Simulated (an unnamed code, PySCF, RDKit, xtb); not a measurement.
# Isomers of MoH2SO2F2, a sample narrowed down

A sample of isomers of MoH2SO2F2 is drawn. Aim: find which of them has the lowest free energy at 298.15 K, then its properties. The sample is small against all isomers, and the most stable one of this formula need not be in it. One structure proposed beforehand is put among the starts (marked given), to see whether the search confirms or beats it.

Plan: many cheap relaxations first (GFN2-xTB), then density-functional screening, relaxation at PBE0-D4/def2-SVP, vibrations (at GFN2-xTB) and a final energy. The numbers are computed, not measured.

3 further runs of the same task are left out: 3 set aside as unsound or not needed.

## (1) Drawing up candidates

Isomers were drawn by moving bonds and hydrogen atoms under normal valences; this is a sample, not all of them. O–O, O–halogen and N–halogen bonds and N–N–N chains are not drawn. That gives 1 candidate.

```
label                        SMILES     spin
 c808  [OH][Mo]([OH])([F])([F])=[S]  singlet
```

Candidates are built by distance geometry, with a force field where one applies, in up to four conformers (letters a to d). 6 more come from a given structure, shaken or with two atoms exchanged.

## (2) Search with GFN2-xTB

All 10 starts are relaxed the same way. One of them, c404 (given structure shaken), in full:

Contents of start.xyz:

```xyz
8
c404
F     -0.818765     0.718774    -1.523198
F     -0.533248     1.876485    -0.963741
Mo    -0.661041     0.067643     0.154939
O     -0.392813    -0.990825     0.885400
O      1.291361    -0.763109    -0.820173
S     -0.601167     1.990977     1.175006
H     -0.760349    -2.446850     1.446276
H      2.081118    -1.372455    -1.061941
```

On the command line:

```
$ xtb start.xyz --gfn 2 --opt --uhf 2
```

Output, shortened:

```text
* xtb version 6.7.1
[...]
          :  # basis functions                  38          :
[...]
          :  # electrons                        40          :
[...]
          :  Hamiltonian                  GFN2-xTB          :
[...]
          :  net charge                          0          :
          :  unpaired electrons                  2          :
[...]
   *** convergence criteria satisfied after 22 iterations ***
[...]
   *** GEOMETRY OPTIMIZATION CONVERGED AFTER 31 ITERATIONS ***
[...]
   *** convergence criteria satisfied after 3 iterations ***
[...]
         ::                     SUMMARY                     ::
         :::::::::::::::::::::::::::::::::::::::::::::::::::::
         :: total energy             -24.029819299698 Eh    ::
         :: gradient norm              0.000441943343 Eh/a0 ::
         :: HOMO-LUMO gap              0.911630068401 eV    ::
         ::.................................................::
         :: SCC energy               -24.093830182130 Eh    ::
         :: -> isotropic ES            0.139028347227 Eh    ::
         :: -> anisotropic ES         -0.003418164086 Eh    ::
         :: -> anisotropic XC          0.000415704984 Eh    ::
         :: -> dispersion             -0.006224945961 Eh    ::
         :: repulsion energy           0.064010882432 Eh    ::
         :: add. restraining           0.000000000000 Eh    ::
         :: total charge               0.000000000000 e     ::
         :::::::::::::::::::::::::::::::::::::::::::::::::::::
[...]
        21        1.0000           -0.3488593              -9.4929 (HOMO)
        22                         -0.3153575              -8.5813 (LUMO)
[...]
     #   Z          covCN         q      C6AA      α(0)
     1   9          0.732    -0.369    13.148     4.282
     2   9          0.732    -0.370    13.161     4.284
     3  42          3.986     1.108   328.670    37.288
     4   8          1.610    -0.498    22.871     6.455
     5   8          1.609    -0.464    22.148     6.352
     6  16          0.914    -0.128   144.469    20.330
     7   1          0.806     0.358     0.569     1.185
     8   1          0.806     0.364     0.557     1.172
[...]
     #   Z sym  total        # sym  WBO       # sym  WBO       # sym  WBO
 ---------------------------------------------------------------------------
     1   9      1.085 --     3      0.959
     2   9      1.083 --     3      0.957
     3  42      5.789 --     5      1.318     4      1.282     6      1.206
                             1      0.959     2      0.957
     4   8      2.287 --     3      1.282     7      0.833
     5   8      2.339 --     3      1.318     8      0.825
     6  16      1.391 --     3      1.206
     7   1      0.872 --     4      0.833
     8   1      0.867 --     5      0.825
 ---------------------------------------------------------------------------
[...]
molecular dipole:
                 x           y           z       tot (Debye)
 q only:        0.400      -2.015       1.037
   full:        0.878      -2.653       0.894       7.459
molecular quadrupole (traceless):
[...]
          | TOTAL ENERGY              -24.029819299698 Eh   |
          | GRADIENT NORM               0.000441943343 Eh/α |
          | HOMO-LUMO GAP               0.911630068401 eV   |
           -------------------------------------------------
[...]
```

## (3) Distinct minima at GFN2-xTB

10 of the 10 relaxations converged; 4 ended on a minimum already found. 6 distinct structures remain:

```
label    start                   SMILES after     spin  energy (kcal/mol)           note
c808d    drawn   [OH][Mo]([OH])([F])([F])=[S]  singlet                0.0               
 c537  altered  [O][Mo]([OH])([F])([F])[SH] ‡  singlet               22.7               
 c043  altered    [O][MoH]([OH])([F])[S][F] ‡  singlet               41.7               
c808c    drawn    [OH][Mo]([OH])([F])[S][F] ‡  singlet               63.9  bonds changed
 c404  altered  [OH][Mo]([OH])([F])([F])[S] ‡  triplet               68.2               
 c753  altered   [FH].[OH][Mo]1([F])[O][S]1 ‡  triplet               97.1     fell apart
```

‡ marks the bonded skeleton alone, with all bonds drawn single: no Lewis structure was assigned that passes a check against the bond lengths.

GFN2-xTB has no spin polarisation, so it can't rank spin states and is rough for open shells.

## (4) Single points on the low minima

A choice of the minima (the low ones first, few conformers of a pattern, up to a cap) and the lowest that fell apart get a single point at r2SCAN-D4/def2-SVP on the tight-binding geometry, and one at HF/STO-3G for comparison. The lowest singlets are also tried as triplets at the same geometry (label ending in t). The first, c808d:

Contents of input.yaml:

```yaml
crystal:
  periodic: [false, false, false]
  atoms:
    - {symbol: F, position_ang: [0.336658, 1.669043, -1.081334]}
    - {symbol: F, position_ang: [-0.946250, 0.658185, -2.820402]}
    - {symbol: Mo, position_ang: [-1.255571, 0.829104, -1.056260]}
    - {symbol: O, position_ang: [-1.576747, 1.640281, 0.466596]}
    - {symbol: O, position_ang: [-2.953326, 0.551027, -1.400776]}
    - {symbol: S, position_ang: [-0.611560, -1.125909, -0.394794]}
    - {symbol: H, position_ang: [-1.632263, 2.149333, 1.279025]}
    - {symbol: H, position_ang: [-3.847115, 0.398106, -1.717529]}
basis:
  gaussian:
    orbitals: def2-SVP
total_charge: 0
hamiltonian:
  xc: r2scan
  dispersion: d4
scf:
  lower_state_search: "off"
output: {orbitals: {seedname: orbitals}}
```

On the command line:

```
$ dft run input.yaml --threads 2 --pin off --max-ram 5220MiB --events-out events.jsonl --progress --plain --runs-dir runs
```

Output, shortened:

```text
Warning: RAYON_NUM_THREADS=2 ignored (pool sized by the plan → 2); use --threads N
Functional definition: r2SCAN
  name "r2SCAN"
[...]
1206 factors; their error is unknown
[...]
mean field -22241.51751103 eV, -817.3606926885 hartree, gradient 7.7e-6 eV, S^2 0.000000; 0 other end points of the search recorded, 0 dependent functions left out
reference -22241.51753693 eV, -817.3606936400 hartree; 33, 33 occupied and 82, 82 virtual orbitals, 1206 factors
Total energy: -22241.57092182 eV, -817.3626554986 hartree
Checks for a lower state left out: stability, starts, cluster_reference, orbital_swaps, neighbouring_geometries, increment
```

Wall time 3.9 s (2 threads of Arm Neoverse V1, shared host); peak memory 0.15 GiB.

Relative energies in kcal/mol, each column from its lowest structure that stays in one piece:

| label | SMILES | spin | GFN2-xTB | HF/STO-3G | r2SCAN-D4/def2-SVP |
| --- | --- | --- | --- | --- | --- |
| c808d | [OH][Mo]([OH])([F])([F])=[S] | singlet | 0.0 | 0.0 | 0.0 |
| c537 | [O][Mo]([OH])([F])([F])[SH] ‡ | singlet | 22.7 | 5.3 | 12.9 |
| c808dt | [OH][Mo]([OH])([F])([F])=[S] | triplet | – | – | 60.6 |
| c043 | [O][MoH]([OH])([F])[S][F] ‡ | singlet | 41.7 | 33.9 | 67.1 |
| c808c | [OH][Mo]([OH])([F])[S][F] ‡ | singlet | 63.9 | 51.2 | 91.2 |
| c753 | [FH].[OH][Mo]1([F])[O][S]1 ‡ | triplet | 97.1 | 56.1 | 92.3 |
| c537t | [O][Mo]([OH])([F])([F])[SH] ‡ | triplet | – | – | 92.8 |
| c043t | [O][MoH]([OH])([F])[S][F] ‡ | triplet | – | – | 123.3 |

‡ marks the bonded skeleton alone, with all bonds drawn single: no Lewis structure was assigned that passes a check against the bond lengths.

## (5) Third filter: density-functional geometries

3 candidates are relaxed at PBE0-D4/def2-SVP (chosen among the lowest in one piece, with other spins of them). The first, c808d:

input.yaml, as its differences from that of step 4:

```diff
@@ -14,5 +14,4 @@
     orbitals: def2-SVP
-total_charge: 0
 hamiltonian:
-  xc: r2scan
+  xc: {name: PBE0}
   dispersion: d4
@@ -20,2 +19,3 @@
   lower_state_search: "off"
-output: {orbitals: {seedname: orbitals}}
+relax:
+  f_tol: 0.006
```

On the command line:

```
$ dft run input.yaml --threads 2 --pin off --max-ram 5220MiB --events-out events.jsonl --progress --plain --runs-dir runs
```

Output, shortened:

```text
Warning: RAYON_NUM_THREADS=2 ignored (pool sized by the plan → 2); use --threads N
[...]
Functional definition: PBE0
  name "PBE0"
[...]
1208 factors; integrals over basis functions are off by at most 1.9e-4 eV
[...]
mean field -22231.03479585 eV, -816.9754600108 hartree, gradient 7.2e-6 eV, S^2 0.000000; 0 other end points of the search recorded, 0 dependent functions left out
[...]
reference -22231.03484984 eV, -816.9754619950 hartree; 33, 33 occupied and 82, 82 virtual orbitals, 1208 factors
relax step   1: F+E_penalty+E_count = -22231.23013178 eV  Δ(F+E_penalty+E_count) = +0.000e0 eV  max|allowed force component| = 4.853e0 eV/Å  Δτ_max = 0.0000 Å  (19 SCF iters, accepted)
[...]
relax step   3: F+E_penalty+E_count = -22231.75070834 eV  Δ(F+E_penalty+E_count) = -2.457e-2 eV  max|allowed force component| = 3.289e-1 eV/Å  Δτ_max = 0.0460 Å  (24 SCF iters, accepted)
[...]
Total energy: -22231.96544841 eV, -817.0096608618 hartree
Atom 0 at     0.188909     1.776645    -1.010369 Å, force     0.000516    -0.000426    -0.000237 eV/Å
Atom 1 at    -1.115111     0.747337    -2.776396 Å, force     0.000743    -0.000374    -0.000346 eV/Å
Atom 2 at    -1.336554     0.707035    -0.924993 Å, force     0.001288     0.003072    -0.003398 eV/Å
Atom 3 at    -1.700792     1.613728     0.640567 Å, force    -0.000077     0.002197     0.004253 eV/Å
Atom 4 at    -3.130753     0.485315    -1.296251 Å, force    -0.004358    -0.000107    -0.002364 eV/Å
Atom 5 at    -0.620912    -1.169258    -0.360369 Å, force     0.000947    -0.002005     0.000846 eV/Å
Atom 6 at    -1.179731     2.256956     1.135292 Å, force    -0.000506    -0.001714    -0.000923 eV/Å
Atom 7 at    -3.591228     0.351412    -2.132955 Å, force     0.001448    -0.000642     0.002170 eV/Å
Dipole moment:    -0.374841     0.141684     0.194524 e Å
Checks for a lower state left out: stability, starts, cluster_reference, orbital_swaps, neighbouring_geometries, increment
```

Wall time 36 s (2 threads of Arm Neoverse V1, shared host); peak memory 0.24 GiB.

Energy change by step (eV): 0.0000, -0.4960, -0.5206, -0.5321, -0.5798, -0.6767, -0.7122, -0.7318, -0.7350, -0.7352, -0.7353.

After the run. Bond lengths: F1–Mo3 1.865 Å, F2–Mo3 1.865 Å, Mo3–O4 1.845 Å, Mo3–O5 1.846 Å, Mo3–S6 2.086 Å, O4–H7 0.964 Å, O5–H8 0.964 Å. Some angles: F1–Mo3–F2 81.1°, F1–Mo3–O4 85.3°, F1–Mo3–O5 148.7°, F1–Mo3–S6 104.3°, F2–Mo3–O4 148.8°, F2–Mo3–O5 85.3°, F2–Mo3–S6 104.3°, O4–Mo3–O5 92.2°, O4–Mo3–S6 106.3°, O5–Mo3–S6 106.3°.

## (6) Ranking at PBE0-D4/def2-SVP

| label | spin | r2SCAN-D4/def2-SVP (kcal/mol) | PBE0-D4/def2-SVP, relaxed (kcal/mol) | time |
| --- | --- | --- | --- | --- |
| c808d | singlet | 0.0 | 0.0 | 36 s |
| c537 | singlet | 12.9 | 4.5 | 73 s |
| c808dt | triplet | 60.6 | 33.6 | 3.3 min |

c808d: Bond lengths: F1–Mo3 1.865 Å, F2–Mo3 1.865 Å, Mo3–O4 1.845 Å, Mo3–O5 1.846 Å, Mo3–S6 2.086 Å, O4–H7 0.964 Å, O5–H8 0.964 Å. Some angles: F1–Mo3–F2 81.1°, F1–Mo3–O4 85.3°, F1–Mo3–O5 148.7°, F1–Mo3–S6 104.3°, F2–Mo3–O4 148.8°, F2–Mo3–O5 85.3°, F2–Mo3–S6 104.3°, O4–Mo3–O5 92.2°, O4–Mo3–S6 106.3°, O5–Mo3–S6 106.3°.

c537: Bond lengths: F1–Mo3 1.909 Å, F2–Mo3 1.835 Å, Mo3–O4 1.671 Å, Mo3–O5 1.838 Å, Mo3–S6 2.325 Å, S6–H7 1.353 Å, O5–H8 0.968 Å. Some angles: F1–Mo3–F2 85.6°, F1–Mo3–O4 165.1°, F1–Mo3–O5 91.7°, F1–Mo3–S6 82.2°, F2–Mo3–O4 96.3°, F2–Mo3–O5 119.7°, F2–Mo3–S6 125.6°, O4–Mo3–O5 100.2°, O4–Mo3–S6 84.7°, O5–Mo3–S6 113.5°.

c808dt: Bond lengths: F1–Mo3 1.902 Å, F2–Mo3 1.821 Å, Mo3–O4 1.852 Å, Mo3–O5 1.874 Å, Mo3–S6 2.292 Å, O4–H7 0.972 Å, O5–H8 0.967 Å. Some angles: F1–Mo3–F2 95.7°, F1–Mo3–O4 84.1°, F1–Mo3–O5 164.6°, F1–Mo3–S6 83.6°, F2–Mo3–O4 125.6°, F2–Mo3–O5 99.3°, F2–Mo3–S6 118.6°, O4–Mo3–O5 90.4°, O4–Mo3–S6 115.5°, O5–Mo3–S6 85.8°.

## (7) Vibrations and thermal terms

The lowest few in one piece go on as finalists. In this search the thermal terms come from GFN2-xTB at its own nearest minimum. The first, c808d:

Contents of start.xyz:

```xyz
8
c808d
F      0.188909     1.776645    -1.010369
F     -1.115111     0.747337    -2.776396
Mo    -1.336554     0.707035    -0.924993
O     -1.700792     1.613728     0.640567
O     -3.130753     0.485315    -1.296251
S     -0.620912    -1.169258    -0.360369
H     -1.179731     2.256956     1.135292
H     -3.591228     0.351412    -2.132955
```

On the command line:

```
$ xtb start.xyz --gfn 2 --ohess tight
```

Output, shortened:

```text
* xtb version 6.7.1
[...]
          :  # basis functions                  38          :
[...]
          :  # electrons                        40          :
[...]
          :  Hamiltonian                  GFN2-xTB          :
[...]
          :  net charge                          0          :
          :  unpaired electrons                  0          :
[...]
   *** convergence criteria satisfied after 16 iterations ***
[...]
   *** GEOMETRY OPTIMIZATION CONVERGED AFTER 14 ITERATIONS ***
[...]
   *** convergence criteria satisfied after 3 iterations ***
[...]
         ::                     SUMMARY                     ::
         :::::::::::::::::::::::::::::::::::::::::::::::::::::
         :: total energy             -24.138576985640 Eh    ::
         :: gradient norm              0.000478475063 Eh/a0 ::
         :: HOMO-LUMO gap              3.024457484161 eV    ::
         ::.................................................::
         :: SCC energy               -24.218598756893 Eh    ::
         :: -> isotropic ES            0.140544427221 Eh    ::
         :: -> anisotropic ES         -0.004488031977 Eh    ::
         :: -> anisotropic XC          0.001779651922 Eh    ::
         :: -> dispersion             -0.006425043647 Eh    ::
         :: repulsion energy           0.080021771253 Eh    ::
         :: add. restraining           0.000000000000 Eh    ::
         :: total charge               0.000000000000 e     ::
         :::::::::::::::::::::::::::::::::::::::::::::::::::::
[...]
        20        2.0000           -0.4023579             -10.9487 (HOMO)
        21                         -0.2912112              -7.9243 (LUMO)
[...]
     #   Z          covCN         q      C6AA      α(0)
     1   9          0.736    -0.340    12.792     4.224
     2   9          0.736    -0.340    12.792     4.224
     3  42          3.999     1.178   324.930    37.075
     4   8          1.609    -0.492    22.756     6.438
     5   8          1.609    -0.492    22.757     6.438
     6  16          0.919    -0.242   149.390    20.673
     7   1          0.806     0.364     0.556     1.172
     8   1          0.806     0.364     0.556     1.172
[...]
          | TOTAL ENERGY              -24.138576985640 Eh   |
          | TOTAL ENTHALPY            -24.098695961394 Eh   |
          | TOTAL FREE ENERGY         -24.141189178279 Eh   |
          | GRADIENT NORM               0.000478364996 Eh/α |
[...]
```

## (8) Zero-point energy and free-energy terms

As xtb prints them, at 298.15 K, with its own treatment of low modes:

```csv
label,SMILES,spin,lowest mode (cm⁻¹),zero-point (kcal/mol),G − E (kcal/mol)
c808d,[OH][Mo]([OH])([F])([F])=[S],singlet,152,19.1,-1.6
c537,[O][Mo]([OH])([F])([F])[SH] ‡,singlet,87,17.4,-3.9
c808dt,[OH][Mo]([OH])([F])([F])[S] ‡,triplet,79,18.3,-3.4
```

‡ marks the bonded skeleton alone, with all bonds drawn single: no Lewis structure was assigned that passes a check against the bond lengths.

## (9) Last filter: a higher level

Single points at CCSD(T)/def2-SVP + MP2/def2-TZVPP - MP2/def2-SVP on the refined geometries decide the order.

c808d, CCSD(T)/def2-SVP:

Contents of input.yaml:

```yaml
crystal:
  periodic: [false, false, false]
  atoms:
    - symbol: F
      position_ang: [0.188909, 1.776645, -1.010369]
    - symbol: F
      position_ang: [-1.115111, 0.747337, -2.776396]
    - symbol: Mo
      position_ang: [-1.336554, 0.707035, -0.924993]
    - symbol: O
      position_ang: [-1.700792, 1.613728, 0.640567]
    - symbol: O
      position_ang: [-3.130753, 0.485315, -1.296251]
    - symbol: S
      position_ang: [-0.620912, -1.169258, -0.360369]
    - symbol: H
      position_ang: [-1.179731, 2.256956, 1.135292]
    - symbol: H
      position_ang: [-3.591228, 0.351412, -2.132955]
basis:
  gaussian: {orbitals: def2-SVP}
correlation: {method: ccsd_t, frozen_orbitals: {S: 5, F: 1, O: 1, Mo: 0, H: 0}}
```

On the command line:

```
$ dft run input.yaml --threads 2 --pin off --max-ram 5220MiB --events-out events.jsonl --progress --plain --runs-dir runs
```

Output, shortened:

```text
Warning: RAYON_NUM_THREADS=2 ignored (pool sized by the plan → 2); use --threads N
Functional definition: HF
  name "HF"
[...]
1101 factors; integrals over basis functions are off by at most 9.7e-4 eV
[...]
mean field -22162.98309368 eV, -814.4746060831 hartree, gradient 2.0e-6 eV, S^2 0.000000; 0 other end points of the search recorded, 0 dependent functions left out; unrestricted orbitals would lower it
9 core orbitals not correlated: weight in the atoms' cores, before any rotation towards them, 1.000 or more for the frozen orbitals, at most 0.000 for the correlated occupied ones
reference -22162.98309368 eV, -814.4746060831 hartree; 24, 24 occupied and 82, 82 virtual orbitals, 1101 factors
second order -36.54677501 eV of doubles, -0.00000000 eV of singles
cycle   1  -32.77264691 eV  change     3.8e0 eV  update   3.4e-1
[...]
cycle  16  -35.05202971 eV  change   -2.3e-5 eV  update   9.2e-6
perturbative correction -1.66790607 eV, -0.0612944174 hartree
Total energy: -22199.70302945 eV, -815.8240388333 hartree
```

Wall time 39 s (2 threads of Arm Neoverse V1, shared host); peak memory 0.73 GiB.

## (10) c808d at MP2/def2-TZVPP

Contents of input.yaml:

```yaml
crystal:
  periodic: [false, false, false]
  atoms:
    - {symbol: F, position_ang: [0.188909, 1.776645, -1.010369]}
    - {symbol: F, position_ang: [-1.115111, 0.747337, -2.776396]}
    - {symbol: Mo, position_ang: [-1.336554, 0.707035, -0.924993]}
    - {symbol: O, position_ang: [-1.700792, 1.613728, 0.640567]}
    - {symbol: O, position_ang: [-3.130753, 0.485315, -1.296251]}
    - {symbol: S, position_ang: [-0.620912, -1.169258, -0.360369]}
    - {symbol: H, position_ang: [-1.179731, 2.256956, 1.135292]}
    - {symbol: H, position_ang: [-3.591228, 0.351412, -2.132955]}
basis:
  gaussian:
    orbitals: def2-TZVPP
correlation:
  method: mp2
  frozen_orbitals: {S: 5, F: 1, O: 1, Mo: 0, H: 0}
```

On the command line:

```
$ dft run input.yaml --threads 2 --pin off --max-ram 5220MiB --events-out events.jsonl --progress --plain --runs-dir runs
```

Output:

```text
Warning: RAYON_NUM_THREADS=2 ignored (pool sized by the plan → 2); use --threads N
[... 2 set-up lines as earlier in the session ...]
  exchange = exact_x
  correlation = 0
1622 factors; integrals over basis functions are off by at most 8.3e-4 eV
mean field evaluation 1: about -22168.0297 eV, gradient 8.1e1 eV
mean field evaluation 2: about -22168.3967 eV, gradient 8.2e1 eV
mean field evaluation 4: about -22179.2650 eV, gradient 1.7e1 eV
mean field evaluation 8: about -22179.8938 eV, gradient 1.6e0 eV
mean field evaluation 16: about -22179.9061 eV, gradient 5.4e-5 eV
mean field -22179.90606365 eV, -815.0965137590 hartree, gradient 2.4e-6 eV, S^2 0.000000; 0 other end points of the search recorded, 0 dependent functions left out; unrestricted orbitals would lower it
9 core orbitals not correlated: weight in the atoms' cores, before any rotation towards them, 1.000 or more for the frozen orbitals, at most 0.000 for the correlated occupied ones
reference -22179.90606365 eV, -815.0965137590 hartree; 24, 24 occupied and 217, 217 virtual orbitals, 1622 factors
second order -48.43460798 eV of doubles, -0.00000000 eV of singles
Total energy: -22228.34067163 eV, -816.8764527720 hartree
```

Run time: 13 s. Hardware: 2 threads of Arm Neoverse V1, shared host; peak memory 0.71 GiB.

[end of part 1 of 2]
